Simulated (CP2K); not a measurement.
**CH6B2OS (SMILES BOCBS): GFN2-xTB**

Aim: the energy difference between two shapes of CH6B2OS at GFN2-xTB, from 2 runs. 

The results are computed with CP2K 2026.2.

2 further runs of the same task are left out: 2 set aside as unsound or not needed.

### 1 The structure to begin with

The species is CH6B2OS (11 atoms), meant as a singlet with charge 0. As SMILES, `BOCBS`. The shape is that of a GFN2-xTB optimisation. This is one conformer, not always the lowest.

Bond lengths: B1–O2 1.318 Å, O2–C3 1.420 Å, C3–B4 1.586 Å, B4–S5 1.759 Å, B1–H6 1.184 Å, B1–H7 1.172 Å, C3–H8 1.102 Å, C3–H9 1.099 Å, B4–H10 1.168 Å, S5–H11 1.333 Å. Some angles: B1–O2–C3 124.6°, O2–C3–B4 114.3°, C3–B4–S5 119.4°, O2–B1–H6 122.4°, O2–B1–H7 115.5°, O2–C3–H8 109.9°, O2–C3–H9 106.7°, B4–C3–H8 109.3°, B4–C3–H9 110.4°, C3–B4–H10 119.8°.

### 2 The energy at GFN2-xTB

Input file qs.inp:

```
&GLOBAL
    PROJECT_NAME qs
    RUN_TYPE ENERGY
    PRINT_LEVEL MEDIUM
&END GLOBAL
&FORCE_EVAL
    METHOD QUICKSTEP
    &DFT
        &QS
            METHOD XTB
            EPS_DEFAULT 1.0E-10
            &XTB
                GFN_TYPE TBLITE
                &TBLITE
                    METHOD GFN2
                &END TBLITE
                CHECK_ATOMIC_CHARGES F
            &END XTB
        &END QS
        &POISSON
            PERIODIC NONE
            POISSON_SOLVER ANALYTIC
        &END POISSON
        &SCF
            SCF_GUESS ATOMIC
            EPS_SCF 1.0E-06
            MAX_SCF 150
            ADDED_MOS 4
            &DIAGONALIZATION
                ALGORITHM STANDARD
            &END DIAGONALIZATION
            &MIXING
                METHOD DIRECT_P_MIXING
                ALPHA 0.4
            &END MIXING
        &END SCF
        &PRINT
            &MOMENTS
                PERIODIC F
                REFERENCE COM
                MAX_MOMENT 1
            &END MOMENTS
            &MO ON
                ENERGIES T
                OCCUPATION_NUMBERS T
                NDIGITS 6
                &EACH
                    QS_SCF 0
                &END EACH
                ADD_LAST NUMERIC
            &END MO
            &HIRSHFELD OFF
            &END HIRSHFELD
        &END PRINT
    &END DFT
    &SUBSYS
        &CELL
            ABC 15.9 16.9 15.4
            PERIODIC NONE
        &END CELL
        &COORD
            B     -0.186790     1.666510     1.187460
            O     -0.201100     1.197420    -0.044180
            C     -0.799630    -0.029500    -0.433600
            B      0.235130    -1.193590    -0.732990
            S      1.952150    -0.909090    -0.475810
            H     -0.719840     1.108550     2.085810
            H      0.380310     2.681040     1.334380
            H     -1.508770    -0.362600     0.340760
            H     -1.406190     0.182960    -1.325110
            H     -0.150290    -2.229100    -1.110180
            H      2.405020    -2.112580    -0.826530
        &END COORD
        &TOPOLOGY
            &CENTER_COORDINATES
            &END CENTER_COORDINATES
        &END TOPOLOGY
    &END SUBSYS
&END FORCE_EVAL
```

Started as:

```bash
$ OMP_NUM_THREADS=1 cp2k.psmp -i qs.inp -o qs.out
```

Standard output, shortened:

```text
CP2K| version string:                                       CP2K version 2026.2
[...]
 GLOBAL| Method name                                                        CP2K
[...]
 GLOBAL| Run type                                                         ENERGY
[...]
                             - Atoms:                                         11
[...]
                             - Spherical basis functions:                     31
[...]
 Number of electrons:                                                         28
[...]
  *** SCF run converged in    15 steps ***
[...]
  Fermi energy:                                                -0.28816857590278
[...]
 TB_DIPOLE| Moment [Debye]         -0.17550086      -2.37629551      -0.91146664
 TB_DIPOLE| Derivative [a.u.]       0.00000000       0.00000000       0.00000000
[...]
 ENERGY| Total FORCE_EVAL ( QS ) energy [hartree]            -15.030051929871851
[...]
```

Wall time 0.99 s (1 thread of Intel Xeon Platinum 8488C (Sapphire Rapids), shared host); peak memory 0.19 GiB.

### 3 The distorted shape

Input file job.inp:

```
&FORCE_EVAL
 METHOD QUICKSTEP
 &DFT
  &QS
   METHOD XTB
   EPS_DEFAULT 1.0E-10
   &XTB
    GFN_TYPE TBLITE
    &TBLITE
     METHOD GFN2
    &END TBLITE
    CHECK_ATOMIC_CHARGES F
   &END XTB
  &END QS
  ! cluster boundary conditions
  &POISSON
   PERIODIC NONE
   POISSON_SOLVER ANALYTIC
  &END POISSON
  ! SCF settings
  &SCF
   SCF_GUESS ATOMIC
   EPS_SCF 1.0E-06
   MAX_SCF 150
   ADDED_MOS 4
   &DIAGONALIZATION
    ALGORITHM STANDARD
   &END DIAGONALIZATION
   &MIXING
    METHOD DIRECT_P_MIXING
    ALPHA 0.4
   &END MIXING
  &END SCF
  ! extra output
  &PRINT
   &MOMENTS
    PERIODIC F
    REFERENCE COM
    MAX_MOMENT 1
   &END MOMENTS
   &MO ON
    ENERGIES T
    OCCUPATION_NUMBERS T
    NDIGITS 6
    &EACH
     QS_SCF 0
    &END EACH
    ADD_LAST NUMERIC
   &END MO
   &HIRSHFELD OFF
   &END HIRSHFELD
  &END PRINT
 &END DFT
 ! atoms, cell and kinds
 &SUBSYS
  ! box in angstrom
  &CELL
   ABC 15.9 16.9 15.4
   PERIODIC NONE
  &END CELL
  &COORD
   B     -0.207552     1.687256     1.143186
   O     -0.191085     1.213352    -0.006656
   C     -0.800671    -0.019561    -0.448242
   B      0.240023    -1.181427    -0.744369
   S      1.940913    -0.911929    -0.471355
   H     -0.734530     1.127542     2.090181
   H      0.402293     2.673000     1.323161
   H     -1.523076    -0.359987     0.338690
   H     -1.395868     0.174918    -1.310258
   H     -0.132552    -2.235847    -1.111342
   H      2.406191    -2.095414    -0.812297
  &END COORD
  &TOPOLOGY
   &CENTER_COORDINATES
   &END CENTER_COORDINATES
  &END TOPOLOGY
 &END SUBSYS
&END FORCE_EVAL

&GLOBAL
 PROJECT_NAME job
 RUN_TYPE ENERGY
 PRINT_LEVEL MEDIUM
&END GLOBAL
```

Started as:

```bash
$ OMP_NUM_THREADS=1 cp2k.psmp job.inp > job.out
```

Standard output, shortened:

```text
CP2K| version string:                                       CP2K version 2026.2
[...]
 GLOBAL| Method name                                                        CP2K
[...]
 GLOBAL| Run type                                                         ENERGY
[...]
                             - Atoms:                                         11
[...]
                             - Spherical basis functions:                     31
[...]
 Number of electrons:                                                         28
[...]
  *** SCF run converged in    15 steps ***
[...]
  Fermi energy:                                                -0.28841109938864
[...]
 TB_DIPOLE| Moment [Debye]         -0.12637256      -2.49965864      -1.37291640
 TB_DIPOLE| Derivative [a.u.]       0.00000000       0.00000000       0.00000000
[...]
 ENERGY| Total FORCE_EVAL ( QS ) energy [hartree]            -15.023009704858561
[...]
```

Run time: 1.1 s. Hardware: 1 thread of Intel Xeon Platinum 8488C (Sapphire Rapids), shared host; peak memory 0.19 GiB.

### 4 Outcome

At GFN2-xTB:

| quantity | value |
| --- | --- |
| first shape: total energy | -15.03005 Eh |
| first shape: dipole moment (from atomic charges alone) | 2.55 D |
| first shape: HOMO energy | -10.99 eV |
| first shape: LUMO energy | -6.95 eV |
| first shape: HOMO–LUMO gap | 4.05 eV |
| distorted shape: total energy | -15.02301 Eh |
| distorted shape: dipole moment (from atomic charges alone) | 2.85 D |
| distorted shape: HOMO energy | -10.70 eV |
| distorted shape: LUMO energy | -6.95 eV |
| distorted shape: HOMO–LUMO gap | 3.75 eV |
| energy change with the atoms displaced | 0.192 eV |

**Reading.** With the atoms displaced the energy rises by 0.19 eV (4.4 kcal/mol). The dipole (first shape) comes from point charges on the atoms alone, without atomic dipoles, so it is partial. The dipole (distorted shape) comes from point charges on the atoms alone, without atomic dipoles, so it is partial.
